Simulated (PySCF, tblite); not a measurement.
# C₆H₇BrO₂Si: geometry, infrared bands and NMR shifts

What infrared bands and NMR shifts should C₆H₇BrO₂Si (`C=Cc1cc(O[SiH3])oc1Br`) show?

The runs use tblite 0.8.0 and PySCF 2.14.0, with density-fitted response routines of our own; the level of theory stands in each step. All values are computed, except where a source is named. Atoms are numbered from 0 throughout.

**1. The starting structure**

17 atoms, charge 0, multiplicity 1; geometry from: force field or distance geometry start.

Bonds of the start (Å): C0–C1 1.28, C1–C2 1.46, C2–C3 1.39, C3–C4 1.37, C4–O5 1.37, O5–Si6 1.72, C4–O7 1.32, O7–C8 1.33, C8–Br9 1.90, C8–C2 1.37, C0–H10 1.11, C0–H11 1.07, C1–H12 1.12, C3–H13 1.09, Si6–H14 1.48, Si6–H15 1.47, Si6–H16 1.48.

**2. Geometry optimisation with GFN2-xTB**

The job: settings as JSON, then the geometry in Å.

```
{"job": {"kind": "relax", "xc": "GFN2-xTB", "basis": "xTB"}, "charge": 0, "multiplicity": 1}
C     -3.596200     0.094900    -0.284100
C     -2.595000     0.018800     0.510700
C     -1.178300     0.009300     0.167600
C     -0.135700    -0.073000     1.076200
C      1.049600    -0.051900     0.387500
O      2.306000    -0.119900     0.929300
Si     3.787800    -0.079200     0.061300
O      0.765500     0.060300    -0.897700
C     -0.550400     0.091400    -1.052600
Br    -1.396400     0.243300    -2.752000
H     -4.612000     0.082500     0.156000
H     -3.582300     0.177600    -1.355500
H     -2.814800    -0.063400     1.604400
H     -0.196800    -0.163600     2.158200
H      4.837300     0.429600     0.974100
H      4.216900    -1.406800    -0.399100
H      3.687900     0.762300    -1.148000
```

Launch:

```sh
OMP_NUM_THREADS=1 python probes_run.py task.json out
```

The driver reads the jobs from task.json and runs them one after another.

The program printed:

```text
step      E/eV     max force
  0    -826.41659    3.738
  1    -826.62350    3.333
  2    -826.75655    0.901
  3    -826.80457    0.600
  4    -826.86391    0.916
  5    -826.89212    0.510
  6    -826.91180    0.406
  7    -826.93030    0.413
  8    -826.94784    0.493
  9    -826.95923    0.267
 10    -826.96575    0.219
 11    -826.97101    0.271
 12    -826.97674    0.314
 13    -826.98094    0.207
 14    -826.98330    0.113
 15    -826.98484    0.110
 16    -826.98612    0.119
 17    -826.98708    0.077
 18    -826.98786    0.070
 19    -826.98861    0.074
 20    -826.98933    0.095
 21    -826.98980    0.064
 22    -826.99006    0.039
 23    -826.99029    0.040
 24    -826.99063    0.075
 25    -826.99111    0.096
 26    -826.99167    0.080
 27    -826.99227    0.072
 28    -826.99303    0.089
 29    -826.99413    0.102
 30    -826.99559    0.126
 31    -826.99713    0.101
 32    -826.99843    0.086
 33    -826.99952    0.084
 34    -827.00057    0.090
 35    -827.00141    0.068
 36    -827.00193    0.046
 37    -827.00232    0.055
 38    -827.00279    0.077
 39    -827.00346    0.103
 40    -827.00426    0.093
 41    -827.00503    0.062
 42    -827.00574    0.060
 43    -827.00646    0.069
 44    -827.00719    0.091
 45    -827.00774    0.065
 46    -827.00848    0.063
 47    -827.00919    0.062
 48    -827.01014    0.059
 49    -827.01061    0.049
 50    -827.01113    0.049
 51    -827.01140    0.044
 52    -827.01171    0.054
 53    -827.01196    0.045
 54    -827.01215    0.037
 55    -827.01229    0.034
 56    -827.01246    0.040
 57    -827.01271    0.053
 58    -827.01297    0.045
 59    -827.01317    0.030
 60    -827.01328    0.029
 61    -827.01336    0.030
 62    -827.01346    0.032
 63    -827.01359    0.032
 64    -827.01373    0.040
 65    -827.01387    0.036
 66    -827.01400    0.032
 67    -827.01412    0.031
 68    -827.01423    0.022
 69    -827.01433    0.024
 70    -827.01445    0.034
 71    -827.01465    0.044
 72    -827.01489    0.039
 73    -827.01507    0.028
 74    -827.01518    0.027
 75    -827.01530    0.032
 76    -827.01548    0.039
 77    -827.01574    0.036
 78    -827.01598    0.033
 79    -827.01613    0.034
 80    -827.01623    0.031
 81    -827.01632    0.025
 82    -827.01639    0.018
 83    -827.01646    0.018
 84    -827.01651    0.021
 85    -827.01657    0.022
 86    -827.01664    0.016
 87    -827.01670    0.014
 88    -827.01675    0.016
 89    -827.01679    0.016
 90    -827.01684    0.017
 91    -827.01689    0.019
 92    -827.01693    0.016
 93    -827.01696    0.010
```

Hardware: 1 thread of Arm Neoverse V1, shared host.

Along the way: (not every step is listed)

```csv
step,energy from step 0 (eV),largest force (eV/Å)
0,0.0000,3.7381
1,-0.2069,3.3334
2,-0.3400,0.9010
3,-0.3880,0.6003
4,-0.4473,0.9158
5,-0.4755,0.5098
6,-0.4952,0.4057
7,-0.5137,0.4134
8,-0.5312,0.4934
16,-0.5695,0.1187
24,-0.5740,0.0752
32,-0.5818,0.0862
40,-0.5877,0.0928
48,-0.5935,0.0593
56,-0.5959,0.0398
64,-0.5971,0.0402
72,-0.5983,0.0393
80,-0.5996,0.0306
88,-0.6002,0.0164
89,-0.6002,0.0161
90,-0.6002,0.0173
91,-0.6003,0.0192
92,-0.6003,0.0157
93,-0.6004,0.0104
```

Distances of close pairs at the start and the end, largest changes first:

| bond | before (Å) | after (Å) | change (Å) |
| --- | --- | --- | --- |
| O5–Si6 | 1.718 | 1.651 | -0.067 |
| C4–O5 | 1.370 | 1.316 | -0.054 |
| C2–C3 | 1.385 | 1.432 | +0.047 |
| C0–C1 | 1.281 | 1.328 | +0.047 |
| C8–Br9 | 1.904 | 1.861 | -0.043 |
| C1–H12 | 1.119 | 1.082 | -0.036 |
| O7–C8 | 1.325 | 1.357 | +0.032 |
| C4–O7 | 1.321 | 1.352 | +0.031 |

The end geometry stands in the next job.

**3. Vibrational analysis with GFN2-xTB**

The job: settings as JSON, then the geometry in Å.

```
{"job": {"kind": "ir", "xc": "GFN2-xTB", "basis": "xTB"}, "charge": 0, "multiplicity": 1}
C     -3.584765     0.062995    -0.286482
C     -2.554805    -0.001300     0.548595
C     -1.149828     0.010957     0.202238
C     -0.088510     0.028735     1.164120
C      1.077516     0.024909     0.467072
O      2.325179     0.030221     0.884061
Si     3.685538    -0.051736    -0.047806
O      0.838549     0.005328    -0.863992
C     -0.510799    -0.000778    -1.008869
Br    -1.104149    -0.046912    -2.772406
H     -4.594679     0.044459     0.085017
H     -3.472077     0.140190    -1.352698
H     -2.731956    -0.066900     1.614353
H     -0.195226     0.042957     2.227753
H      4.649496    -0.026770     1.038405
H      3.668919    -1.289108    -0.824714
H      3.734599     1.104784    -0.938484
```

The program printed:

```text
mode    cm-1     km/mol
  1      31.7      0.11
  2      56.8      1.08
  3      72.9      1.49
  4     110.9      0.41
  5     152.4      0.42
  6     171.2      1.04
  7     201.2      0.03
  8     223.3      2.00
  9     311.6      3.84
 10     351.0      0.86
 11     361.0      3.62
 12     516.4      0.88
 13     530.9      3.14
 14     573.4     20.60
 15     601.2     44.04
 16     629.5     39.44
 17     650.8     58.22
 18     693.4      0.75
 19     719.3     49.96
 20     736.4    198.07
 21     786.3     16.97
 22     789.4    252.77
 23     812.2    428.02
 24     831.7     31.81
 25     894.5      9.39
 26     990.3      5.79
 27    1008.9     15.37
 28    1020.6     99.46
 29    1087.8     19.06
 30    1121.7     14.04
 31    1172.4     79.48
 32    1254.5    167.87
 33    1294.0     48.91
 34    1353.6     10.51
 35    1414.8     26.12
 36    1549.7    129.34
 37    1619.8    318.03
 38    1678.5     23.65
 39    2272.2    337.32
 40    2293.8    129.59
 41    2364.8    258.42
 42    3061.2     23.63
 43    3120.0     15.24
 44    3154.4     34.67
 45    3203.6      6.33
```

Which atoms move in the most intense modes:

| cm⁻¹ | km/mol | atoms |
| --- | --- | --- |
| 736 | 198.1 | H14 60 %, H15 17 %, H16 17 % |
| 789 | 252.8 | H16 39 %, H15 38 %, H14 17 % |
| 812 | 428.0 | H15 30 %, H16 30 %, H14 17 %, Si6 15 % |
| 1254 | 167.9 | C4 36 %, C3 17 %, O5 16 % |
| 1620 | 318.0 | C4 55 %, C3 27 % |
| 2272 | 337.3 | H15 60 %, H16 36 % |
| 2294 | 129.6 | H16 61 %, H15 37 % |
| 2365 | 258.4 | H14 97 % |

**4. NMR shieldings: PBE0/pcSseg-1**

Same as in step 3 but for these lines:

```diff
@@ -1,2 +1,2 @@
-{"job": {"kind": "ir", "xc": "GFN2-xTB", "basis": "xTB"}, "charge": 0, "multiplicity": 1}
+{"job": {"kind": "nmr", "xc": "PBE0", "basis": "pcSseg-1"}, "charge": 0, "multiplicity": 1}
 C     -3.584765     0.062995    -0.286482
```

Level: GIAO PBE0/pcSseg-1 NMR shielding, non-relativistic, gas phase.

The program printed:

```text
coarse grid: 72488 points
cycle   1  E = -3245.5984531399  dE =  7.736e-01  |g| = 1.043e+00  |ddm| = 4.417e+00
cycle   2  E = -3245.4653599875  dE =  1.331e-01  |g| = 1.194e+00  |ddm| = 1.417e+00
cycle   3  E = -3245.7112772719  dE = -2.459e-01  |g| = 2.960e-01  |ddm| = 1.096e+00
cycle   4  E = -3245.7270347723  dE = -1.576e-02  |g| = 1.330e-01  |ddm| = 3.551e-01
cycle   5  E = -3245.7306313380  dE = -3.597e-03  |g| = 2.489e-02  |ddm| = 1.234e-01
cycle   6  E = -3245.7307265774  dE = -9.524e-05  |g| = 7.522e-03  |ddm| = 2.225e-02
cycle   7  E = -3245.7307380703  dE = -1.149e-05  |g| = 3.089e-03  |ddm| = 1.101e-02
cycle   8  E = -3245.7307402779  dE = -2.208e-06  |g| = 8.827e-04  |ddm| = 3.478e-03
final grid: 152272 points
cycle   9  E = -3245.7307901833  dE =  2.708e-07  |g| = 1.455e-03  |ddm| = 2.785e-03
cycle  10  E = -3245.7307890192  dE =  1.164e-06  |g| = 2.638e-03  |ddm| = 3.551e-03
cycle  11  E = -3245.7307906727  dE = -1.653e-06  |g| = 2.439e-04  |ddm| = 2.401e-03
cycle  12  E = -3245.7307906863  dE = -1.360e-08  |g| = 2.566e-05  |ddm| = 2.581e-04
cycle  13  E = -3245.7307906864  dE = -1.237e-10  |g| = 1.008e-05  |ddm| = 2.934e-05
converged SCF energy = -3245.7307906864

GIAO shielding tensors (ppm)
atom      isotropic    diamagn.    paramagn.     s11        s22        s33       span
  0 C       63.646     254.037    -190.391    -46.543     65.252    172.228    218.771
  1 C       52.917     248.333    -195.416    -61.593     64.754    155.590    217.183
  2 C       55.638     260.524    -204.886    -19.139     40.755    145.298    164.437
  3 C       91.245     252.679    -161.434     40.725     86.844    146.165    105.440
  4 C       23.546     255.844    -232.299    -42.586     41.068     72.156    114.742
  5 O      246.542     394.230    -147.688    162.026    271.395    306.204    144.178
  6 Si     384.590     879.592    -495.002    351.164    353.377    449.230     98.066
  7 O       37.693     404.876    -367.183    -50.276     13.109    150.245    200.521
  8 C       59.896     247.745    -187.849      8.939     73.306     97.444     88.505
  9 Br    2072.665    3122.779   -1050.114   1530.046   1858.337   2829.611   1299.565
 10 H       26.018      26.510      -0.493     24.289     24.705     29.058      4.769
 11 H       25.081      32.380      -7.299     20.827     23.749     30.665      9.838
 12 H       25.021      29.958      -4.938     21.395     25.171     28.497      7.102
 13 H       26.153      33.780      -7.627     22.562     27.403     28.492      5.930
 14 H       26.826      28.286      -1.460     22.823     25.386     32.269      9.447
 15 H       26.579      29.073      -2.494     23.340     25.373     31.024      7.685
 16 H       26.552      29.039      -2.487     23.258     25.385     31.013      7.755
```

It took 65 s on 1 thread of Arm Neoverse V1, shared host; peak memory 1.1 GiB.

Shifts follow as δ = σ(reference) − σ, with reference shieldings (ppm) from runs at the same level and on the same kind of geometry: 1H TMS 31.72, 13C TMS 186.9, 29Si TMS 349.2, 17O H2O 336.1, 79Br HBr 2622. The references are single molecules in the gas phase, so shifts against H2O, NH3, PH3, H3PO4 or CFCl3 are not on the usual liquid scales and can be off by tens of ppm. Atoms listed in one row are averaged.

```
        atoms                         environment  σ (ppm)  δ (ppm)  δ scaled to CDCl3
           C4      aromatic carbon bearing oxygen     23.5    163.4              157.5
           C1                           alkene CH     52.9    134.0              128.9
           C2         substituted aromatic carbon     55.6    131.3              126.2
           C8     aromatic carbon bearing bromine     59.9    127.0              107.2
           C0                terminal =CH2 carbon     63.6    123.3              118.4
           C3                         aromatic CH     91.2     95.7               91.5
          H12            hydrogen on an alkene CH    25.02     6.70               6.42
          H11  hydrogen on a terminal =CH2 carbon    25.08     6.64               6.36
          H10  hydrogen on a terminal =CH2 carbon    26.02     5.70               5.48
          H13          hydrogen on an aromatic CH    26.15     5.56               5.35
H14, H15, H16   hydrogen on a silicon bonded to O    26.65     5.06                  –
           O7                aromatic ring oxygen     37.7    298.4                  –
           O5              oxygen bonded to C, Si    246.5     89.5                  –
          Si6            silicon bonded to O, 3 H    384.6    -35.4                  –
          Br9                 bromine bonded to C     2073      549                  –
```

The scaled column applies a straight-line fit of computed shieldings to shifts measured in CDCl3, with any fitted terms for Cl, Br or S neighbours (root-mean-square error 0.16 ppm for H, 1.9 ppm for C).

The run also stored atomic charges by several schemes (e):

| atoms | Mulliken | IAO | Hirshfeld | ESP fit |
| --- | --- | --- | --- | --- |
| C0 | -0.10 | -0.31 | -0.10 | -0.39 |
| C1 | -0.13 | -0.14 | -0.05 | -0.33 |
| C2 | -0.17 | -0.05 | -0.04 | 0.57 |
| C3 | -0.10 | -0.27 | -0.11 | -0.94 |
| C4 | 0.53 | 0.36 | 0.14 | 0.83 |
| O5 | -0.60 | -0.56 | -0.19 | -0.48 |
| Si6 | 0.67 | 0.87 | 0.40 | 0.56 |
| O7 | -0.43 | -0.26 | -0.07 | -0.22 |
| C8 | 0.26 | 0.04 | 0.03 | -0.27 |
| Br9 | -0.07 | 0.08 | 0.03 | 0.06 |

Mayer bond orders: C0–C1 1.94, C1–C2 1.10, C2–C3 1.22, C3–C4 1.56, C4–O5 1.01, O5–Si6 0.87, C4–O7 1.06, O7–C8 0.98, C8–Br9 1.09, C8–C2 1.44.

Ring of atoms C2, C3, C4, O7, C8: NICS(0) -11.4, NICS(1) -8.2, NICS(1)zz -18.2 ppm (means of both faces).

**5. Outcome**

| quantity | value |
| --- | --- |
| strongest single infrared mode (GFN2-xTB) | 812 cm⁻¹, 428 km/mol |
| zero-point energy (GFN2-xTB) | 68.4 kcal/mol |
| 13C shifts against TMS (PBE0/pcSseg-1) | 163.4, 134.0, 131.3, 127.0, 123.3, 95.7 ppm |
| 1H shifts against TMS (PBE0/pcSseg-1, means over atoms taken as alike) | 6.70, 6.64, 5.70, 5.56, 5.06 ppm |
| 17O shifts against H2O (PBE0/pcSseg-1) | 298.4, 89.5 ppm |
| 29Si shifts against TMS (PBE0/pcSseg-1) | -35.4 ppm |
| 79Br shifts against HBr (PBE0/pcSseg-1) | 549 ppm |

Over 93 steps the energy fell by 0.600 eV; of the close pairs, O5–Si6 changed most, 1.718 to 1.651 Å. All 45 modes are real, so the xTB geometry is a minimum. The strongest single mode, at 812 cm⁻¹, is carried by H15, H16, H14, Si6. Unscaled tight-binding wavenumbers are off by several per cent, some by more. Its intensities can rank the bands wrongly. C8 stands next to heavy halogen, whose spin-orbit shielding this run leaves out, so the computed shift lies too far downfield, most of all for carbon beside Br or I. At PBE0/pcSseg-1: Shielding is most anisotropic at Br9 (span 1300 ppm, paramagnetic term -1050 ppm). NICS(1)zz of -18 ppm above the planar ring from C2 marks a diatropic (aromatic) ring current. Spin-orbit coupling is left out, which matters for shieldings and couplings at and beside the heavy atoms.
